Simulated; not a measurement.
# ScSi2 (element-swapped structure): how the settings move a single-point run

Question: which choices in the input matter for ScSi2 (element-swapped structure)?

Computed with an electronic-structure code (reference: DFT PBE, plane waves, PAW, scalar-relativistic, no spin polarisation, unless a step's input says otherwise).

### 1 Starting point

The structure is hexagonal, space group P6/mmm (No. 191). The conventional cell has a = 3.621 Å, b = 3.621 Å, c = 3.823 Å, α = 90.00°, β = 90.00°, γ = 120.00°. Si (site symmetry -6m2) has 3 Si at 2.09 Å and 6 Sc at 2.83 Å as nearest neighbours. Around Sc (site symmetry 6/mmm) lie 12 Si at 2.83 Å.

Structure file:

```cif
data_structure
_symmetry_space_group_name_H-M 'P 1'
_symmetry_Int_Tables_number 1
_cell_length_a 3.6208
_cell_length_b 3.6208
_cell_length_c 3.8231
_cell_angle_alpha 90.000
_cell_angle_beta 90.000
_cell_angle_gamma 120.000
_cell_volume 43.41
loop_
_atom_site_label
_atom_site_type_symbol
_atom_site_fract_x
_atom_site_fract_y
_atom_site_fract_z
_atom_site_occupancy
Si1 Si 0.33330 0.66670 0.50000 1
Si2 Si 0.66660 0.33330 0.50000 1
Sc1 Sc 0.00000 0.00000 0.00000 1
```

### 2 Baseline

input.yaml

```yaml
crystal:
  lattice:
    - [3.620822, 0.0, 0.0]
    - [-1.810411, 3.135725, 0.0]
    - [0.0, 0.0, 3.823137]
  atoms:
    - { symbol: Si, position: [0.3333, 0.6667, 0.5] }
    - { symbol: Si, position: [0.6666, 0.3333, 0.5] }
    - { symbol: Sc, position: [0.0, 0.0, 0.0] }
  symmetry: { tolerance: 0.0003 }
kpoints:
  mp_grid: { grid: [6, 6, 5], shift: [0, 0, 0] }
magnetization:
  spin_polarized: false
scf:
  occupations: { method: fermi_dirac }
hamiltonian:
  pseudopotentials: { kind: paw }
  xc: pbe
basis:
  ecutwfc: 420
output:
  forces: true
  stress: true
  eigenvalues: true
```

Launch:

```sh
$ dft run input.yaml --threads 1 --pin off --max-ram 2560MiB --backend cpu --events-out ev --progress --plain --runs-dir out
```

Standard output (excerpt; [...] marks lines left out):

```text
Warning: the atoms were moved onto the symmetric positions of the space group found under crystal.symmetry.tolerance 3.0e-4 (fractional; no operation is sought that the atoms, as they stand in a round, miss by more than twice it, and no atom is moved by as much as it), and the run uses [...]
Warning: RAYON_NUM_THREADS=1 ignored (pool sized by the plan → 1); use --threads N
[...]
Pseudopotentials: kind: paw
Pseudopotential: Si, paw, valence charge 4, recommended cutoff 420 eV (normal), Si.paw
Pseudopotential: Sc, paw, valence charge 11, recommended cutoff 420 eV (normal), Sc.paw
Functional definition: PBE
[...]
Crystal: 3 atoms, lattice volume = 43.408 Å³
Basis set: ecut = 420 eV, 841 PW (Γ), exchange–correlation on 50×50×54 points (8 copies of the dense FFT grid, shifted against one another)
Bands: 14, of which v1, the nominal top of the filled ones, is band 10 counted from 1 (9 counted from 0)
Symmetry: 24 space group operations
Space group: P6/mmm (ITA 191), of the structure as read, at distance tolerance 1.1e-3 Å
k-points: 21 of 180
[...]
SCF iter   1: F=—  HF=-3407.481894 eV  |F-HF|=—  |Δ(HF+E_count)|=         —  Δρ=2.36e-3  dr2=4.53e-3  ethr=1.77e-3  ⟨swp⟩=5.2  Hψ=1701  notcnv=0
[...]
SCF iter   6: F=-3407.480815 eV  HF=-3407.480815 eV  |F-HF|=1.18e-10  |Δ(HF+E_count)|=  1.01e-10  Δρ=5.80e-7  dr2=1.49e-10  ethr=7.38e-12  ⟨swp⟩=1.0  Hψ=878  notcnv=0
[...]
SCF converged after 6 iterations
Free energy (F): -3407.480815 eV
[...]
E sigma→0 (E₀):  -3407.457337 eV
Entropy (-TS):   -0.046957 eV (-15.652 meV/atom)
Fermi energy:    13.222985 eV
[...]
--- Forces (eV/Å), atoms counted from 1 ---
  atom   1  Si     0.00000000    -0.00000000     0.00000000
  atom   2  Si     0.00000000     0.00000000     0.00000000
  atom   3  Sc     0.00000000    -0.00000000     0.00000000
[...]
--- Stress (GPa, compression-positive) ---
       45.849655       0.000000       0.000000
        0.000000      45.849655       0.000000
        0.000000       0.000000       4.927639
  P = ⅓ Tr σ = 32.2090 GPa (322.090 kbar)
--- Band table (eV; the first three rows and the last of 21) ---
  k-point 0: bands = ["-36.3588", "-15.0846", "-14.9903", "-14.9903", "-0.9447", "9.5392", "9.6070", "9.6070", "10.9536", "14.2048", "14.2048", "14.4961", "14.8179", "14.8179"]
[...]
```

Run time: 0.49 s. Hardware: 1 thread of AMD EPYC 9R45 (Zen 5), shared host; peak memory 0.36 GiB.

### 3 Changing settings: preconditioner kerker, xc_grid 2

input.yaml, as its differences from that of step 2:

```diff
@@ -16,2 +16,3 @@
   occupations: { method: fermi_dirac }
+  mixing: { preconditioner: kerker }
 hamiltonian:
@@ -21,2 +22,3 @@
   ecutwfc: 420
+  xc_grid: 2
 output:
```

Launch:

```sh
$ dft run input.yaml --threads 1 --pin off --max-ram 2560MiB --backend cpu --events-out ev --progress --plain --runs-dir out
```

Standard output (excerpt; [...] marks lines left out):

```text
Warning: the atoms were moved onto the symmetric positions of the space group found under crystal.symmetry.tolerance 3.0e-4 (fractional; no operation is sought that the atoms, as they stand in a round, miss by more than twice it, and no atom is moved by as much as it), and the run uses [...]
Warning: RAYON_NUM_THREADS=1 ignored (pool sized by the plan → 1); use --threads N
[...]
Pseudopotentials: kind: paw
Pseudopotential: Si, paw, valence charge 4, recommended cutoff 420 eV (normal), Si.paw
Pseudopotential: Sc, paw, valence charge 11, recommended cutoff 420 eV (normal), Sc.paw
Functional definition: PBE
[...]
Crystal: 3 atoms, lattice volume = 43.408 Å³
Basis set: ecut = 420 eV, 841 PW (Γ), exchange–correlation on 50×50×54 points (8 copies of the dense FFT grid, shifted against one another)
Bands: 14, of which v1, the nominal top of the filled ones, is band 10 counted from 1 (9 counted from 0)
Symmetry: 24 space group operations
Space group: P6/mmm (ITA 191), of the structure as read, at distance tolerance 1.1e-3 Å
k-points: 21 of 180
[...]
SCF iter   1: F=—  HF=-3407.481894 eV  |F-HF|=—  |Δ(HF+E_count)|=         —  Δρ=2.36e-3  dr2=4.53e-3  ethr=1.77e-3  ⟨swp⟩=5.2  Hψ=1701  notcnv=0
[...]
SCF iter   6: F=-3407.480815 eV  HF=-3407.480815 eV  |F-HF|=6.20e-9  |Δ(HF+E_count)|=   2.65e-8  Δρ=3.21e-6  dr2=1.00e-8  ethr=5.26e-10  ⟨swp⟩=4.4  Hψ=1138  notcnv=0
[...]
SCF converged after 6 iterations
Free energy (F): -3407.480815 eV
[...]
E sigma→0 (E₀):  -3407.457337 eV
Entropy (-TS):   -0.046957 eV (-15.652 meV/atom)
Fermi energy:    13.222986 eV
[...]
--- Forces (eV/Å), atoms counted from 1 ---
  atom   1  Si     0.00000000    -0.00000000     0.00000000
  atom   2  Si    -0.00000000     0.00000000     0.00000000
  atom   3  Sc     0.00000000     0.00000000     0.00000000
[...]
--- Stress (GPa, compression-positive) ---
       45.849841       0.000000       0.000000
        0.000000      45.849841       0.000000
        0.000000       0.000000       4.927684
  P = ⅓ Tr σ = 32.2091 GPa (322.091 kbar)
--- Band table (eV; the first three rows and the last of 21) ---
  k-point 0: bands = ["-36.3589", "-15.0846", "-14.9904", "-14.9904", "-0.9446", "9.5392", "9.6070", "9.6070", "10.9536", "14.2049", "14.2049", "14.4961", "14.8178", "14.8178"]
[...]
```

It took 0.49 s on 1 thread of AMD EPYC 9R45 (Zen 5), shared host; peak memory 0.35 GiB.

Energy and cycle count are those of the reference, so the change (mixing) left the result and the number of cycles as they were.

### 4 A further run, with the input changed

input.yaml, as its differences from that of step 2:

```diff
@@ -16,2 +16,3 @@
   occupations: { method: fermi_dirac }
+  convergence: { dr2_threshold: 0.0001 }
 hamiltonian:
```

Launch:

```sh
$ dft run input.yaml --threads 1 --pin off --max-ram 2560MiB --backend cpu --events-out ev --progress --plain --runs-dir out
```

Standard output (excerpt; [...] marks lines left out):

```text
Warning: the atoms were moved onto the symmetric positions of the space group found under crystal.symmetry.tolerance 3.0e-4 (fractional; no operation is sought that the atoms, as they stand in a round, miss by more than twice it, and no atom is moved by as much as it), and the run uses [...]
Warning: scf.convergence.dr2_threshold = 1e-4 eV is looser than this run's default, which is 1e-7 eV or tighter. The error in the forces grows as the threshold's square root, so leave the key out unless less accurate forces are enough
Warning: output.stress: scf.convergence.dr2_threshold = 1e-4 eV is looser than the 3e-10 eV advised for a printed stress (1e-10 eV for each atom of the cell: 3). What an SCF threshold leaves in a stress goes as its square root, and in the free energy as the threshold itself, and one [...]
Warning: RAYON_NUM_THREADS=1 ignored (pool sized by the plan → 1); use --threads N
[...]
Pseudopotentials: kind: paw
Pseudopotential: Si, paw, valence charge 4, recommended cutoff 420 eV (normal), Si.paw
Pseudopotential: Sc, paw, valence charge 11, recommended cutoff 420 eV (normal), Sc.paw
Functional definition: PBE
[...]
Crystal: 3 atoms, lattice volume = 43.408 Å³
Basis set: ecut = 420 eV, 841 PW (Γ), exchange–correlation on 50×50×54 points (8 copies of the dense FFT grid, shifted against one another)
Bands: 14, of which v1, the nominal top of the filled ones, is band 10 counted from 1 (9 counted from 0)
Symmetry: 24 space group operations
Space group: P6/mmm (ITA 191), of the structure as read, at distance tolerance 1.1e-3 Å
k-points: 21 of 180
[...]
SCF iter   1: F=—  HF=-3407.481894 eV  |F-HF|=—  |Δ(HF+E_count)|=         —  Δρ=2.36e-3  dr2=4.53e-3  ethr=1.77e-3  ⟨swp⟩=5.2  Hψ=1701  notcnv=0
[...]
SCF iter   6: F=-3407.480815 eV  HF=-3407.480815 eV  |F-HF|=1.06e-10  |Δ(HF+E_count)|=  2.01e-10  Δρ=5.53e-7  dr2=1.34e-10  ethr=6.29e-12  ⟨swp⟩=1.0  Hψ=880  notcnv=0
[...]
SCF converged after 6 iterations
Free energy (F): -3407.480815 eV
[...]
E sigma→0 (E₀):  -3407.457337 eV
Entropy (-TS):   -0.046957 eV (-15.652 meV/atom)
Fermi energy:    13.222985 eV
[...]
--- Forces (eV/Å), atoms counted from 1 ---
  atom   1  Si     0.00000000    -0.00000000     0.00000000
  atom   2  Si    -0.00000000     0.00000000     0.00000000
  atom   3  Sc     0.00000000    -0.00000000     0.00000000
[...]
--- Stress (GPa, compression-positive) ---
       45.849656      -0.000000       0.000000
        0.000000      45.849656       0.000000
        0.000000       0.000000       4.927637
  P = ⅓ Tr σ = 32.2090 GPa (322.090 kbar)
--- Band table (eV; the first three rows and the last of 21) ---
  k-point 0: bands = ["-36.3588", "-15.0846", "-14.9903", "-14.9903", "-0.9447", "9.5392", "9.6070", "9.6070", "10.9536", "14.2048", "14.2048", "14.4961", "14.8179", "14.8179"]
[...]
```

Wall time 0.47 s (1 thread of AMD EPYC 9R45 (Zen 5), shared host); peak memory 0.35 GiB.

### 5 Checking the result

The run converged and reported no error, with warnings (force scf threshold loose, stress scf threshold loose, structure snapped to symmetry). Its log warns: «the atoms were moved onto the symmetric positions of the space group found under crystal.symmetry.tolerance 3.0e-4 (fractional; no operation is sought that the atoms ...»

The threshold asked is loose, but the program put off the close and ended at dr2 = 1.3e-10, so little accuracy was lost here.

The way back: delete scf.convergence.dr2_threshold (the default then holds).

Energy and cycle count are those of the reference, so the change (convergence setting) left the result and the number of cycles as they were.

### 6 Variant: occupations.method gaussian, occupations.width 0.2, n_extra_bands 1

input.yaml, as its differences from that of step 2:

```diff
@@ -15,3 +15,4 @@
 scf:
-  occupations: { method: fermi_dirac }
+  occupations: { method: gaussian, width: 0.2 }
+  n_extra_bands: 1
 hamiltonian:
```

Launch:

```sh
$ dft run input.yaml --threads 1 --pin off --max-ram 2560MiB --backend cpu --events-out ev --progress --plain --runs-dir out
```

Standard output (excerpt; [...] marks lines left out):

```text
Warning: the atoms were moved onto the symmetric positions of the space group found under crystal.symmetry.tolerance 3.0e-4 (fractional; no operation is sought that the atoms, as they stand in a round, miss by more than twice it, and no atom is moved by as much as it), and the run uses [...]
Warning: RAYON_NUM_THREADS=1 ignored (pool sized by the plan → 1); use --threads N
scf.n_extra_bands = 1 over 10 filled bands (N_el = 19.0): the run solves 11 bands
[...]
Pseudopotentials: kind: paw
Pseudopotential: Si, paw, valence charge 4, recommended cutoff 420 eV (normal), Si.paw
Pseudopotential: Sc, paw, valence charge 11, recommended cutoff 420 eV (normal), Sc.paw
Functional definition: PBE
[...]
Crystal: 3 atoms, lattice volume = 43.408 Å³
Basis set: ecut = 420 eV, 841 PW (Γ), exchange–correlation on 50×50×54 points (8 copies of the dense FFT grid, shifted against one another)
Bands: 11, of which v1, the nominal top of the filled ones, is band 10 counted from 1 (9 counted from 0)
Symmetry: 24 space group operations
[...]
SCF iter   6: F=-3407.471551 eV  HF=-3407.471551 eV  |F-HF|=1.26e-10  |Δ(HF+E_count)|=   1.55e-7  Δρ=2.28e-6  dr2=1.55e-9  ethr=5.26e-10  ⟨swp⟩=4.5  Hψ=951  notcnv=0
the search or the solves at the SCF's close seem to have found levels that the self-consistency loop had missed (the run counts 1). By its estimate they hold under 1e-12 electrons; where the run keeps them, the occupations were computed again with them
[...]
SCF converged after 6 iterations
Free energy (F): -3407.471551 eV
[...]
E sigma→0 (E₀):  -3407.456119 eV
Entropy (-TS):   -0.030862 eV (-10.287 meV/atom)
Fermi energy:    13.227728 eV
[...]
--- Forces (eV/Å), atoms counted from 1 ---
  atom   1  Si     0.00000000    -0.00000000     0.00000000
  atom   2  Si     0.00000000     0.00000000     0.00000000
  atom   3  Sc     0.00000000     0.00000000     0.00000000
[...]
--- Stress (GPa, compression-positive) ---
       45.840397       0.000000       0.000000
        0.000000      45.840397       0.000000
        0.000000       0.000000       4.977472
  P = ⅓ Tr σ = 32.2194 GPa (322.194 kbar)
--- Band table (eV; the first three rows and the last of 21) ---
  k-point 0: bands = ["-36.3638", "-15.0894", "-14.9949", "-14.9949", "-0.9440", "9.5397", "9.6074", "9.6074", "10.9525", "14.2053", "14.2053"]
[...]
```

Run time: 0.5 s. Hardware: 1 thread of AMD EPYC 9R45 (Zen 5), shared host; peak memory 0.35 GiB.

Changing the smearing and band count hardly moves the energy: +0.4 meV/atom.

### 7 Changed: xc revpbe

input.yaml, as its differences from that of step 2:

```diff
@@ -18,3 +18,3 @@
   pseudopotentials: { kind: paw }
-  xc: pbe
+  xc: revpbe
 basis:
@@ -25 +25,5 @@
   eigenvalues: true
+  write_density: true
+  write_potential: true
+  elf: true
+  volumetric_format: npy
```

Launch:

```sh
$ dft run input.yaml --threads 1 --pin off --max-ram 2560MiB --backend cpu --events-out ev --progress --plain --runs-dir out
```

Standard output (excerpt; [...] marks lines left out):

```text
Warning: the atoms were moved onto the symmetric positions of the space group found under crystal.symmetry.tolerance 3.0e-4 (fractional; no operation is sought that the atoms, as they stand in a round, miss by more than twice it, and no atom is moved by as much as it), and the run uses [...]
Warning: RAYON_NUM_THREADS=1 ignored (pool sized by the plan → 1); use --threads N
[...]
Pseudopotentials: kind: paw
Pseudopotential: Si, paw, valence charge 4, recommended cutoff 420 eV (normal), Si.paw
Pseudopotential: Sc, paw, valence charge 11, recommended cutoff 420 eV (normal), Sc.paw
Functional definition: revPBE
[...]
Crystal: 3 atoms, lattice volume = 43.408 Å³
Basis set: ecut = 420 eV, 841 PW (Γ), exchange–correlation on 50×50×54 points (8 copies of the dense FFT grid, shifted against one another)
Bands: 14, of which v1, the nominal top of the filled ones, is band 10 counted from 1 (9 counted from 0)
Symmetry: 24 space group operations
Space group: P6/mmm (ITA 191), of the structure as read, at distance tolerance 1.1e-3 Å
k-points: 21 of 180
[...]
SCF iter   1: F=—  HF=-3414.853659 eV  |F-HF|=—  |Δ(HF+E_count)|=         —  Δρ=2.80e-3  dr2=5.58e-3  ethr=1.77e-3  ⟨swp⟩=5.2  Hψ=1701  notcnv=0
[...]
SCF iter   6: F=-3414.852473 eV  HF=-3414.852473 eV  |F-HF|=4.91e-11  |Δ(HF+E_count)|=  6.24e-10  Δρ=3.47e-7  dr2=7.99e-11  ethr=1.38e-11  ⟨swp⟩=4.0  Hψ=1413  notcnv=0
[...]
SCF converged after 6 iterations
Free energy (F): -3414.852473 eV
[...]
E sigma→0 (E₀):  -3414.829076 eV
Entropy (-TS):   -0.046793 eV (-15.598 meV/atom)
Fermi energy:    13.304050 eV
[...]
--- Forces (eV/Å), atoms counted from 1 ---
  atom   1  Si    -0.00000000    -0.00000000     0.00000000
  atom   2  Si     0.00000000     0.00000000     0.00000000
  atom   3  Sc     0.00000000     0.00000000     0.00000000
[...]
--- Stress (GPa, compression-positive) ---
       48.374065      -0.000000       0.000000
        0.000000      48.374065       0.000000
        0.000000       0.000000       6.919716
  P = ⅓ Tr σ = 34.5559 GPa (345.559 kbar)
--- Band table (eV; the first three rows and the last of 21) ---
  k-point 0: bands = ["-36.3796", "-15.0535", "-14.9621", "-14.9621", "-0.8764", "9.5989", "9.6797", "9.6797", "11.0347", "14.2715", "14.2715", "14.6032", "14.9075", "14.9075"]
[...]
```

Wall time 0.69 s (1 thread of AMD EPYC 9R45 (Zen 5), shared host); peak memory 0.36 GiB.

After a change of functional the difference of the totals has no physical meaning; the pressure goes from 32.2 to 34.6 GPa. At this fixed cell a higher pressure means that this functional prefers a larger volume than the reference.

### 8 Comparison

```csv
run,ending,energy change,pressure (GPa),gap (eV),force (eV/Å),cycles,time
reference,converged,0,32.2,0.00,0.00,6,0.49 s
"1: preconditioner kerker, xc_grid 2",converged,0.0 meV/atom,32.2,0.00,0.00,6,0.49 s
2: dr2_threshold 0.0001,converged,0.0 meV/atom,32.2,0.00,0.00,6,0.47 s
"3: occupations.method gaussian, occupations.width 0.2, n_extra_bands 1",converged,+0.4 meV/atom (σ→0),32.2,0.00,0.00,6,0.5 s
4: xc revpbe,converged,not comparable,34.6,0.00,0.00,6,0.69 s
```

Times don't compare one to one where runs were asked for different outputs or read a saved state (see the inputs); cycles may leave out searches for a lower state.

Residual by cycle in the longest SCF loop of each run; runs are numbered as in the table. The quantity is the density residual dr2, in eV.

```csv
cycle,reference,run 1,run 2,run 3,run 4
1,0.00453,0.00453,0.00453,0.0037,0.00558
2,1.1e-4,7.6e-4,1.1e-4,0.00192,1.7e-4
3,2.0e-5,1.5e-4,2.0e-5,9.6e-5,4.2e-5
4,8.9e-8,3.7e-6,8.4e-8,6.9e-6,7.5e-8
5,1.4e-9,1.2e-7,1.2e-9,1.5e-7,2.6e-9
6,1.5e-10,1.0e-8,1.3e-10,1.6e-9,8.0e-11
```

**Reading.** The structure is not at rest: the sound run finds 32 GPa, so these are no properties of the relaxed crystal. 

The reference is no final answer either: it is run without spin, though an odd electron count or open d shells could carry moments; its mesh is coarse for a cell with so small a gap or none; the structure is made up and not relaxed.
